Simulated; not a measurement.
# Mg3H8: a trial structure relaxed, part 3 of 4

The task: take a trial cell of Mg3H8 to zero force and stress.

DFT PBE, scalar-relativistic, plane waves, PAW. The steps go on from the part before.

## Step 4: Full relaxation

The end of the coarse run is made exact in the group found at a tolerance of 0.06 Å and reduced to its primitive cell.

Contents of input.yaml:

```yaml
crystal:
  lattice:
    - [4.1156485939, 0.0, 0.0]
    - [-2.0578242969, 3.5642562354, 0.0]
    - [0.0, 0.0, 7.8432935452]
  atoms:
    - { symbol: Mg, position: [0.3333333333, 0.6666666667, 0.721052447] }
    - { symbol: Mg, position: [0.3333333333, 0.6666666667, 0.278947553] }
    - { symbol: Mg, position: [0.6666666667, 0.3333333333, 0.0] }
    - { symbol: H, position: [0.5059093704, 0.4940906296, 0.5] }
    - { symbol: H, position: [0.5059093704, 0.0118187407, 0.5] }
    - { symbol: H, position: [0.9881812593, 0.4940906296, 0.5] }
    - { symbol: H, position: [0.3333333333, 0.6666666667, 0.5] }
    - { symbol: H, position: [0.1693012092, 0.8306987908, 0.0] }
    - { symbol: H, position: [0.1693012092, 0.3386024183, 0.0] }
    - { symbol: H, position: [0.6613975817, 0.8306987908, 0.0] }
    - { symbol: H, position: [0.3333333333, 0.6666666667, 0.0] }
basis:
  ecutwfc: 420
kpoints:
  mp_grid: { grid: [12, 12, 6] }
hamiltonian:
  xc: pbe
scf:
  occupations: { method: gaussian, width: 0.1 }
output:
  forces: true
  stress: true
  eigenvalues: true
relax:
  adjacent_minimum: "off"
  f_tol: 0.01
  max_steps: 80
  cell: { stress_tol: 0.05 }
```

The run is started by

```bash
dft run input.yaml --threads 1 --pin off --max-ram 2560MiB --backend cpu --events-out ev --progress --plain --runs-dir out
```

The log of the run:

```text
Warning: RAYON_NUM_THREADS=1 ignored (pool sized by the plan → 1); use --threads N
Engine: dft, aarch64-unknown-linux-gnu
Pseudopotentials: kind: paw
Pseudopotential: Mg, paw, valence charge 10, recommended cutoff 420 eV (normal), Mg.paw
Pseudopotential: H, paw, valence charge 1, recommended cutoff 420 eV (normal), H.paw
Functional definition: PBE
  parameter kappa = 0.804
  parameter beta = 0.06672455060314922
  exchange = pbe_x(kappa = kappa, mu = beta*pi^2/3)
  correlation = pbe_c(beta = beta)
Crystal: 11 atoms, lattice volume = 115.055 Å³
Basis set: ecut = 420 eV, 2223 PW (Γ), exchange–correlation on 60×60×108 points (8 copies of the dense FFT grid, shifted against one another)
Bands: 30, of which v1, the nominal top of the filled ones, is band 19 counted from 1 (18 counted from 0)
Symmetry: 12 space group operations
Space group: P-6m2 (ITA 187), of the structure as read, at distance tolerance 4.9e-5 Å
k-points: 76 of 864 (time reversal used)
Non-local potential: Mg, projectors of the file, l = 0: 3, l = 1: 2, l = 2: 1
Non-local potential: H, projectors of the file, l = 0: 2, l = 1: 1
PAW form: soft (Blöchl's): semilocal exchange-correlation on the pseudo side does not see the compensation charge
PAW one-centre angular grid: Mg, 110 points (default); XC on 64 Gauss nodes
PAW one-centre angular grid: H, 110 points (default); XC on 64 Gauss nodes
Initial density: superposition of atomic densities (neutral atoms: chi_scale 0, normalization atom), corrected by the library's trained network
Initial wavefunctions: pseudopotential atomic-orbital guess
Functional: x = pbe(κ = 0.804, μ = 0.2195149727645171), c = pbe(β = 0.06672455060314922)
SCF iter   1: F=—  HF=-5891.617928 eV  |F-HF|=—  |Δ(HF+E_count)|=         —  Δρ=1.17e-2  dr2=4.75e-1  ethr=1.77e-3  ⟨swp⟩=6.2  Hψ=11086  notcnv=0  defer=82
preconditioner: auto → Kerker (q_TF=auto, 2.268 Å⁻¹)  [metal: Δε(μ)=0.074 eV  Ē_g=9.338 eV  σ=0.100 eV  W_gap=0.40  n_scr=22 (ndim 8)  ℏωp=13.0 eV  f_vac=0.007  D(μ)=1.82/eV (n_scr^D=4)]
SCF iter   2: F=—  HF=-5891.564322 eV  |F-HF|=—  |Δ(HF+E_count)|=   5.36e-2  Δρ=4.87e-3  dr2=1.24e-1  ethr=1.25e-3  ⟨swp⟩=1.0  Hψ=2888  notcnv=0  defer=122
SCF iter   3: F=—  HF=-5891.547627 eV  |F-HF|=—  |Δ(HF+E_count)|=   1.67e-2  Δρ=2.01e-3  dr2=1.58e-2  ethr=3.27e-4  ⟨swp⟩=1.9  Hψ=2106  notcnv=0  defer=134
SCF iter   4: F=—  HF=-5891.543840 eV  |F-HF|=—  |Δ(HF+E_count)|=   3.79e-3  Δρ=7.59e-4  dr2=2.99e-3  ethr=4.17e-5  ⟨swp⟩=2.0  Hψ=2128  notcnv=0  defer=134
SCF iter   5: F=—  HF=-5891.543600 eV  |F-HF|=—  |Δ(HF+E_count)|=   2.40e-4  Δρ=3.70e-4  dr2=2.47e-4  ethr=7.86e-6  ⟨swp⟩=1.9  Hψ=2322  notcnv=0  defer=134
SCF iter   6: F=—  HF=-5891.543637 eV  |F-HF|=—  |Δ(HF+E_count)|=   3.71e-5  Δρ=1.48e-4  dr2=5.28e-5  ethr=6.50e-7  ⟨swp⟩=2.7  Hψ=3203  notcnv=0  defer=155
SCF iter   7: F=—  HF=-5891.543634 eV  |F-HF|=—  |Δ(HF+E_count)|=   2.65e-6  Δρ=6.36e-5  dr2=1.80e-5  ethr=1.39e-7  ⟨swp⟩=2.0  Hψ=2684  notcnv=0  defer=336
SCF iter   8: F=—  HF=-5891.543634 eV  |F-HF|=—  |Δ(HF+E_count)|=   8.70e-7  Δρ=1.24e-5  dr2=5.79e-7  ethr=4.74e-8  ⟨swp⟩=1.3  Hψ=1967  notcnv=0  defer=340
SCF iter   9: F=-5891.543634 eV  HF=-5891.543634 eV  |F-HF|=1.05e-8  |Δ(HF+E_count)|=   1.09e-8  Δρ=3.55e-6  dr2=2.66e-8  ethr=2.63e-10  ⟨swp⟩=10.1  Hψ=10932  notcnv=0
SCF 1 converged in 9 iterations: F = -5891.543634 eV  dr2 = 2.66e-8
relax step   1: F+E_penalty+E_count = -5891.54363361 eV  Δ(F+E_penalty+E_count) = +0.000e0 eV  max|allowed force component| = 5.284e-2 eV/Å  Δτ_max = 0.0000 Å  P = +0.182 GPa  Ω = 115.055 Å³  (9 SCF iters, dr2 threshold 1.00e-7 eV, accepted)
Crystal: 11 atoms, lattice volume = 116.175 Å³
Initial density: handed on by an earlier stage of this run
Initial wavefunctions: those handed on with the density
iter 1 solved again at ethr=6.74e-5 eV; its pass at ethr=3.10e-3 eV (dr2=2.56e-2 eV) is discarded
SCF iter   1: F=—  HF=-5891.549147 eV  |F-HF|=—  |Δ(HF+E_count)|=         —  Δρ=2.34e-3  dr2=2.57e-2  ethr=6.74e-5  ⟨swp⟩=1.9  Hψ=9547  notcnv=0
preconditioner: auto → Kerker (q_TF=auto, 2.265 Å⁻¹)  [metal: Δε(μ)=0.035 eV  Ē_g=9.262 eV  σ=0.100 eV  W_gap=0.19  n_scr=22 (ndim 8)  ℏωp=12.9 eV  f_vac=0.005  D(μ)=2.93/eV (n_scr^D=22)]
SCF iter   2: F=—  HF=-5891.546471 eV  |F-HF|=—  |Δ(HF+E_count)|=   2.68e-3  Δρ=7.87e-4  dr2=4.24e-3  ethr=6.74e-5  ⟨swp⟩=1.0  Hψ=2280  notcnv=0
SCF iter   3: F=—  HF=-5891.545923 eV  |F-HF|=—  |Δ(HF+E_count)|=   5.49e-4  Δρ=3.51e-4  dr2=6.42e-4  ethr=1.12e-5  ⟨swp⟩=1.0  Hψ=2280  notcnv=0
SCF iter   4: F=—  HF=-5891.545792 eV  |F-HF|=—  |Δ(HF+E_count)|=   1.31e-4  Δρ=1.12e-4  dr2=7.12e-5  ethr=1.69e-6  ⟨swp⟩=1.3  Hψ=2312  notcnv=0
SCF iter   5: F=—  HF=-5891.545761 eV  |F-HF|=—  |Δ(HF+E_count)|=   3.09e-5  Δρ=4.20e-5  dr2=2.84e-6  ethr=1.87e-7  ⟨swp⟩=2.0  Hψ=2445  notcnv=0
SCF iter   6: F=-5891.545762 eV  HF=-5891.545762 eV  |F-HF|=3.91e-7  |Δ(HF+E_count)|=   1.05e-6  Δρ=1.74e-5  dr2=4.77e-7  ethr=1.42e-9  ⟨swp⟩=7.3  Hψ=11104  notcnv=0
SCF 2 converged in 6 iterations: F = -5891.545762 eV  dr2 = 4.77e-7
relax step   2: F+E_penalty+E_count = -5891.54576227 eV  Δ(F+E_penalty+E_count) = -2.129e-3 eV  max|allowed force component| = 6.535e-2 eV/Å  Δτ_max = 0.0082 Å  P = -0.175 GPa  Ω = 116.175 Å³  energy of the carried Pulay correction = -8.544e-4 eV  (6 SCF iters, dr2 threshold 5.39e-7 eV, accepted)
Crystal: 11 atoms, lattice volume = 116.998 Å³
Basis set: ecut = 420 eV, 2263 PW (Γ), exchange–correlation on 60×60×108 points (8 copies of the dense FFT grid, shifted against one another)
iter 1 solved again at ethr=3.39e-4 eV; its pass at ethr=3.10e-3 eV (dr2=1.29e-1 eV) is discarded
SCF iter   1: F=—  HF=-5891.565958 eV  |F-HF|=—  |Δ(HF+E_count)|=         —  Δρ=5.80e-3  dr2=1.28e-1  ethr=3.39e-4  ⟨swp⟩=1.1  Hψ=11711  notcnv=0
preconditioner: auto → Kerker (q_TF=auto, 2.262 Å⁻¹)  [metal: Δε(μ)=0.032 eV  Ē_g=9.286 eV  σ=0.100 eV  W_gap=0.18  n_scr=22 (ndim 8)  ℏωp=12.8 eV  f_vac=0.006  D(μ)=1.88/eV (n_scr^D=4)]
SCF iter   2: F=—  HF=-5891.549551 eV  |F-HF|=—  |Δ(HF+E_count)|=   1.64e-2  Δρ=2.18e-3  dr2=2.90e-2  ethr=3.36e-4  ⟨swp⟩=1.0  Hψ=2280  notcnv=0
SCF iter   3: F=—  HF=-5891.545408 eV  |F-HF|=—  |Δ(HF+E_count)|=   4.14e-3  Δρ=8.17e-4  dr2=1.07e-3  ethr=7.64e-5  ⟨swp⟩=1.0  Hψ=2280  notcnv=0
SCF iter   4: F=—  HF=-5891.545247 eV  |F-HF|=—  |Δ(HF+E_count)|=   1.61e-4  Δρ=3.13e-4  dr2=7.58e-4  ethr=2.81e-6  ⟨swp⟩=1.7  Hψ=2775  notcnv=0  defer=1
SCF iter   5: F=—  HF=-5891.545160 eV  |F-HF|=—  |Δ(HF+E_count)|=   8.73e-5  Δρ=2.29e-4  dr2=1.49e-4  ethr=1.99e-6  ⟨swp⟩=1.5  Hψ=2133  notcnv=0  defer=1
SCF iter   6: F=—  HF=-5891.545200 eV  |F-HF|=—  |Δ(HF+E_count)|=   3.98e-5  Δρ=5.94e-5  dr2=9.35e-6  ethr=3.92e-7  ⟨swp⟩=1.3  Hψ=2128  notcnv=0  defer=1
SCF iter   7: F=—  HF=-5891.545200 eV  |F-HF|=—  |Δ(HF+E_count)|=   6.84e-7  Δρ=1.98e-5  dr2=2.00e-6  ethr=2.46e-8  ⟨swp⟩=2.0  Hψ=2474  notcnv=0  defer=1
SCF iter   8: F=-5891.545200 eV  HF=-5891.545200 eV  |F-HF|=1.11e-8  |Δ(HF+E_count)|=   3.19e-8  Δρ=5.02e-6  dr2=1.15e-7  ethr=1.75e-9  ⟨swp⟩=7.5  Hψ=9366  notcnv=0
SCF 3 converged in 8 iterations: F = -5891.545200 eV  dr2 = 1.15e-7
relax step   3: F+E_penalty+E_count = -5891.54520034 eV  Δ(F+E_penalty+E_count) = +5.619e-4 eV  max|allowed force component| = 2.080e-1 eV/Å  Δτ_max = 0.0298 Å  P = +0.107 GPa  Ω = 116.998 Å³  energy of the carried Pulay correction = -1.476e-3 eV  (8 SCF iters, dr2 threshold 6.65e-7 eV, accepted)
Crystal: 11 atoms, lattice volume = 117.072 Å³
iter 1 solved again at ethr=8.11e-6 eV; its pass at ethr=3.10e-3 eV (dr2=3.08e-3 eV) is discarded
SCF iter   1: F=—  HF=-5891.551233 eV  |F-HF|=—  |Δ(HF+E_count)|=         —  Δρ=1.66e-3  dr2=3.37e-3  ethr=8.11e-6  ⟨swp⟩=3.0  Hψ=11701  notcnv=0
preconditioner: auto → Kerker (q_TF=auto, 2.262 Å⁻¹)  [metal: Δε(μ)=0.025 eV  Ē_g=9.265 eV  σ=0.100 eV  W_gap=0.14  n_scr=22 (ndim 8)  ℏωp=12.8 eV  f_vac=0.009  D(μ)=2.85/eV (n_scr^D=22)]
SCF iter   2: F=—  HF=-5891.550784 eV  |F-HF|=—  |Δ(HF+E_count)|=   4.49e-4  Δρ=7.35e-4  dr2=4.89e-4  ethr=8.11e-6  ⟨swp⟩=1.0  Hψ=2280  notcnv=0
SCF iter   3: F=—  HF=-5891.550696 eV  |F-HF|=—  |Δ(HF+E_count)|=   8.78e-5  Δρ=2.09e-4  dr2=1.34e-4  ethr=1.29e-6  ⟨swp⟩=1.0  Hψ=2282  notcnv=0
SCF iter   4: F=—  HF=-5891.550675 eV  |F-HF|=—  |Δ(HF+E_count)|=   2.16e-5  Δρ=6.47e-5  dr2=3.81e-5  ethr=3.52e-7  ⟨swp⟩=1.1  Hψ=2289  notcnv=0
SCF iter   5: F=—  HF=-5891.550670 eV  |F-HF|=—  |Δ(HF+E_count)|=   5.10e-6  Δρ=2.55e-5  dr2=1.12e-6  ethr=1.00e-7  ⟨swp⟩=1.2  Hψ=2299  notcnv=0
SCF iter   6: F=-5891.550670 eV  HF=-5891.550670 eV  |F-HF|=6.33e-8  |Δ(HF+E_count)|=   2.97e-9  Δρ=1.04e-5  dr2=1.41e-7  ethr=2.89e-9  ⟨swp⟩=6.0  Hψ=9280  notcnv=0
SCF 4 converged in 6 iterations: F = -5891.550670 eV  dr2 = 1.41e-7
relax step   4: F+E_penalty+E_count = -5891.55066968 eV  Δ(F+E_penalty+E_count) = -5.469e-3 eV  max|allowed force component| = 1.445e-2 eV/Å  Δτ_max = 0.0259 Å  P = +0.032 GPa  Ω = 117.072 Å³  energy of the carried Pulay correction = -1.532e-3 eV  (6 SCF iters, dr2 threshold 1.10e-6 eV, accepted)
Crystal: 11 atoms, lattice volume = 117.388 Å³
iter 1 solved again at ethr=7.22e-8 eV; its pass at ethr=3.10e-3 eV (dr2=2.74e-5 eV) is discarded
SCF iter   1: F=—  HF=-5891.550529 eV  |F-HF|=—  |Δ(HF+E_count)|=         —  Δρ=1.71e-4  dr2=2.55e-5  ethr=7.22e-8  ⟨swp⟩=2.0  Hψ=9488  notcnv=0
preconditioner: auto → Kerker (q_TF=auto, 2.261 Å⁻¹)  [metal: Δε(μ)=0.007 eV  Ē_g=9.259 eV  σ=0.100 eV  W_gap=0.04  n_scr=22 (ndim 8)  ℏωp=12.8 eV  f_vac=0.009  D(μ)=2.78/eV (n_scr^D=22)]
SCF iter   2: F=—  HF=-5891.550518 eV  |F-HF|=—  |Δ(HF+E_count)|=   1.14e-5  Δρ=9.23e-5  dr2=7.48e-6  ethr=6.70e-8  ⟨swp⟩=1.0  Hψ=2283  notcnv=0
SCF iter   3: F=—  HF=-5891.550515 eV  |F-HF|=—  |Δ(HF+E_count)|=   2.71e-6  Δρ=1.60e-5  dr2=6.94e-7  ethr=1.97e-8  ⟨swp⟩=2.0  Hψ=2528  notcnv=0
SCF iter   4: F=—  HF=-5891.550515 eV  |F-HF|=—  |Δ(HF+E_count)|=   1.10e-8  Δρ=6.79e-6  dr2=2.36e-7  ethr=1.83e-9  ⟨swp⟩=1.6  Hψ=2374  notcnv=0
SCF iter   5: F=—  HF=-5891.550515 eV  |F-HF|=—  |Δ(HF+E_count)|=   1.72e-8  Δρ=2.26e-6  dr2=1.75e-8  ethr=6.21e-10  ⟨swp⟩=2.0  Hψ=2439  notcnv=0
SCF iter   6: F=-5891.550515 eV  HF=-5891.550515 eV  |F-HF|=9.26e-10  |Δ(HF+E_count)|=   3.47e-9  Δρ=8.39e-7  dr2=1.89e-9  ethr=3.44e-11  ⟨swp⟩=4.2  Hψ=6292  notcnv=0
SCF 5 converged in 6 iterations: F = -5891.550515 eV  dr2 = 1.89e-9
relax step   5: F+E_penalty+E_count = -5891.55051504 eV  Δ(F+E_penalty+E_count) = +1.546e-4 eV  max|allowed force component| = 2.073e-3 eV/Å  Δτ_max = 0.0030 Å  P = -0.021 GPa  Ω = 117.388 Å³  energy of the carried Pulay correction = -1.770e-3 eV  (6 SCF iters, dr2 threshold 1.31e-8 eV, accepted)
Initial wavefunctions: pseudopotential atomic-orbital guess (no wavefunctions were taken with the density)
iter 1 solved again at ethr=7.21e-8 eV; its pass at ethr=3.10e-3 eV (dr2=2.74e-5 eV) is discarded
SCF iter   1: F=—  HF=-5891.552108 eV  |F-HF|=—  |Δ(HF+E_count)|=         —  Δρ=1.47e-4  dr2=1.24e-6  ethr=7.21e-8  ⟨swp⟩=3.0  Hψ=16618  notcnv=0
preconditioner: auto → Kerker (q_TF=auto, 2.261 Å⁻¹)  [metal: Δε(μ)=0.007 eV  Ē_g=9.260 eV  σ=0.100 eV  W_gap=0.04  n_scr=22 (ndim 8)  ℏωp=12.8 eV  f_vac=0.009  D(μ)=2.78/eV (n_scr^D=22)]
SCF iter   2: F=—  HF=-5891.552379 eV  |F-HF|=—  |Δ(HF+E_count)|=   2.71e-4  Δρ=7.54e-5  dr2=2.96e-7  ethr=3.27e-9  ⟨swp⟩=2.0  Hψ=3652  notcnv=0
SCF iter   3: F=—  HF=-5891.552475 eV  |F-HF|=—  |Δ(HF+E_count)|=   9.54e-5  Δρ=5.83e-6  dr2=6.03e-9  ethr=7.78e-10  ⟨swp⟩=2.0  Hψ=2820  notcnv=0
SCF iter   4: F=—  HF=-5891.552475 eV  |F-HF|=—  |Δ(HF+E_count)|=   3.33e-7  Δρ=8.54e-7  dr2=3.88e-10  ethr=1.59e-11  ⟨swp⟩=2.0  Hψ=2809  notcnv=0
SCF iter   5: F=-5891.552475 eV  HF=-5891.552475 eV  |F-HF|=5.91e-11  |Δ(HF+E_count)|=   7.48e-9  Δρ=1.65e-7  dr2=8.42e-11  ethr=1.00e-12  ⟨swp⟩=5.8  Hψ=8356  notcnv=0
SCF 6 converged in 5 iterations: F = -5891.552475 eV  dr2 = 8.42e-11
relax step   6: F+E_penalty+E_count = -5891.55247488 eV  Δ(F+E_penalty+E_count) = -1.960e-3 eV  max|allowed force component| = 2.754e-3 eV/Å  Δτ_max = 0.0000 Å  P = -0.006 GPa  Ω = 117.388 Å³  stress off target by 4.59e-2 GPa  SCF on the basis re-selected at this cell (its energy is not comparable with the rows above)  (5 SCF iters)
basis re-selected at this cell: Δ(F+E_penalty+E_count) = -1.960e-3 eV, ΔP = +0.014 GPa vs the last step (what re-selecting the basis moved, of the pressure what is left beyond the Pulay correction that the steps carried, after the strain that the cell walked since its last selection, with what the two solves' SCF thresholds leave and, on support functions, any second-order correction that the steps lacked; it is no measure of the basis error at this ecutwfc). This SCF's stress stands 4.59e-2 GPa from its target on what of the cell is left free (relax.cell.stress_tol is 5.00e-2 GPa) and its largest allowed force component is 2.75e-3 eV/Å (relax.f_tol is 1.00e-2 eV/Å): within both
SCF converged after 5 iterations
Free energy (F): -5891.552475 eV
Harris-Foulkes:  -5891.552475 eV  (|F-HF|=5.91e-11)
Internal energy: -5891.538574 eV  (E = F + TS)
E sigma→0 (E₀):  -5891.545525 eV
Entropy (-TS):   -0.013901 eV (-1.264 meV/atom)
Fermi energy:    2.794415 eV
--- Per-component energies (eV) ---
  E_band       = -1188.151716
  E_kinetic    = 332.074736
  E_local      = -5582.389121  (includes V_loc(G=0)·N_el)
  E_nonlocal   = 297.236473
  E_hartree    = 2028.767914
  E_xc         = -156.055154
  E_vxc        = -201.713696  (∫ρ·V_xc dr)
  E_paw        = -881.841685  (= ΣΔE_a)
  E_vpaw       = -90.887324  (= ΣTr[D̂ρ^β])
  E_aug_tail   = -0.008901  (compensation charges beyond the density's cutoff)
  E_ewald      = -1929.322837
  E_smearing   = -0.013901  (= −TS)
  E_closure    = -0.000000  (closes the sum)
  Σ components = -5891.552475   (vs F -5891.552475, Δ=0.00e0)
--- Forces (eV/Å), atoms counted from 1 ---
  atom   1  Mg     0.00000000     0.00000000    -0.00090170
  atom   2  Mg     0.00000000     0.00000000     0.00090170
  atom   3  Mg    -0.00000000     0.00000000    -0.00000000
  atom   4  H      0.00084741    -0.00048925     0.00000000
  atom   5  H      0.00000000     0.00097850    -0.00000000
  atom   6  H     -0.00084741    -0.00048925     0.00000000
  atom   7  H      0.00000000     0.00000000    -0.00000000
  atom   8  H     -0.00238471     0.00137681    -0.00000000
  atom   9  H     -0.00000000    -0.00275362     0.00000000
  atom  10  H      0.00238471     0.00137681    -0.00000000
  atom  11  H      0.00000000    -0.00000000     0.00000000
  max |Σ_I F_I| component: 1.26e-16 eV/Å
--- Stress (GPa, compression-positive) ---
        0.013557      -0.000000      -0.000000
        0.000000       0.013557       0.000000
       -0.000000       0.000000      -0.045865
  P = ⅓ Tr σ = -0.0063 GPa (-0.063 kbar)
--- Band table (eV; the first three rows and the last of 76) ---
  k-point 0: bands = ["-73.6877", "-73.4697", "-73.4694", "-40.4800", "-40.4220", "-40.4220", "-40.2317", "-40.2259", "-40.2259", "-40.2255", "-40.2255", "-40.2231", "-8.0130", "-6.3651", "-0.2036", "1.2080", "1.2080", "2.0320", "2.9520", "2.9520", "4.6510", "6.3001", "6.4293", "6.9892", "6.9892", "9.4089", "9.4089", "9.4382", "10.5225", "10.5225"]
  k-point 1: bands = ["-73.6877", "-73.4697", "-73.4694", "-40.4800", "-40.4220", "-40.4220", "-40.2316", "-40.2259", "-40.2259", "-40.2255", "-40.2255", "-40.2232", "-8.0054", "-6.3838", "-0.0783", "1.2092", "1.2092", "1.9060", "2.9493", "2.9493", "4.5540", "5.6346", "6.9665", "6.9665", "7.3774", "9.4892", "9.5564", "9.5564", "10.2468", "10.2468"]
  k-point 2: bands = ["-73.6877", "-73.4697", "-73.4694", "-40.4800", "-40.4220", "-40.4220", "-40.2313", "-40.2259", "-40.2259", "-40.2254", "-40.2254", "-40.2235", "-7.9897", "-6.4212", "0.2497", "1.2118", "1.2118", "1.5613", "2.9442", "2.9442", "4.3559", "5.3022", "6.9249", "6.9249", "8.3003", "9.7552", "9.8111", "9.8111", "10.1143", "10.1143"]
  k-point 75: bands = ["-73.6876", "-73.4697", "-73.4694", "-40.4799", "-40.4232", "-40.4230", "-40.2312", "-40.2264", "-40.2263", "-40.2259", "-40.2258", "-40.2233", "-6.8044", "-5.5698", "-2.4678", "-1.0863", "-0.7108", "1.3929", "3.4967", "4.4541", "4.6936", "4.8327", "5.3515", "6.3199", "8.2905", "8.5210", "9.9536", "10.0607", "10.3719", "12.1226"]
--- Relaxed structure (5 steps of the walk, 5 accepted, 1 SCFs on fresh bases) ---
  F+E_penalty+E_count = -5891.55247488 eV   max|allowed force component| = 2.754e-3 eV/Å   (the final SCF, on the basis selected at the relaxed cell)
  cell:  # Å, volume = 117.3878 Å³
    - [4.188251257618769, -2.93767075792132e-11, 0.0]
    - [-2.094125628783943, 3.627131986544666, 0.0]
    - [0.0, 0.0, 7.727282249613418]
  atoms:
    - { symbol: Mg, position: [0.3333333333333332, 0.6666666666666664, 0.7202530288777523] }
    - { symbol: Mg, position: [0.3333333333333332, 0.6666666666666664, 0.27974697112224783] }
    - { symbol: Mg, position: [0.6666666666666666, 0.3333333333333333, 2.513327680375764e-21] }
    - { symbol: H, position: [0.5023167403861314, 0.49768325961386867, 0.5] }
    - { symbol: H, position: [0.5023167403861314, 0.004633480772262717, 0.5] }
    - { symbol: H, position: [0.9953665192277371, 0.4976832596138686, 0.5] }
    - { symbol: H, position: [0.3333333333333332, 0.6666666666666664, 0.5] }
    - { symbol: H, position: [0.17083884241838496, 0.829161157581615, 2.513327680375764e-21] }
    - { symbol: H, position: [0.17083884241838498, 0.34167768483676997, 2.513327680375764e-21] }
    - { symbol: H, position: [0.6583223151632299, 0.8291611575816148, 2.513327680375764e-21] }
    - { symbol: H, position: [0.3333333333333332, 0.6666666666666664, 2.513327680375764e-21] }
```

It took 2.3 min on 1 thread of Arm Neoverse V1, shared host; peak memory 0.48 GiB.

Step by step:

| step | E - E(step 1) (eV/cell) | largest force component (eV/Å) | pressure (GPa) | volume (Å³) |
| --- | --- | --- | --- | --- |
| 1 | 0.0000 | 0.0528 | 0.18 | 115.06 |
| 2 | -0.0021 | 0.0653 | -0.17 | 116.18 |
| 3 | -0.0016 | 0.2080 | 0.11 | 117.00 |
| 4 | -0.0070 | 0.0145 | 0.03 | 117.07 |
| 5 | -0.0069 | 0.0021 | -0.02 | 117.39 |
| 6 | -0.0088 | 0.0028 | -0.01 | 117.39 |

Step 1 is the start. Step 6 repeats the geometry before it on a plane-wave basis chosen anew for that cell, so its energy need not be comparable with the rows above.

|  | before | after | change |
| --- | --- | --- | --- |
| a (Å) | 4.116 | 4.188 | +1.8 % |
| b (Å) | 4.116 | 4.188 | +1.8 % |
| c (Å) | 7.843 | 7.727 | -1.5 % |
| volume (Å³/atom) | 10.46 | 10.67 | +2.0 % |
| shortest distance (Å) | 1.169 | 1.179 | +0.8 % |
| space group (0.01 Å) | P-6m2 | P-6m2 | same |

The run keeps the 12 symmetry operations of the start, so it could not have lowered the symmetry.

[end of part 3 of 4]
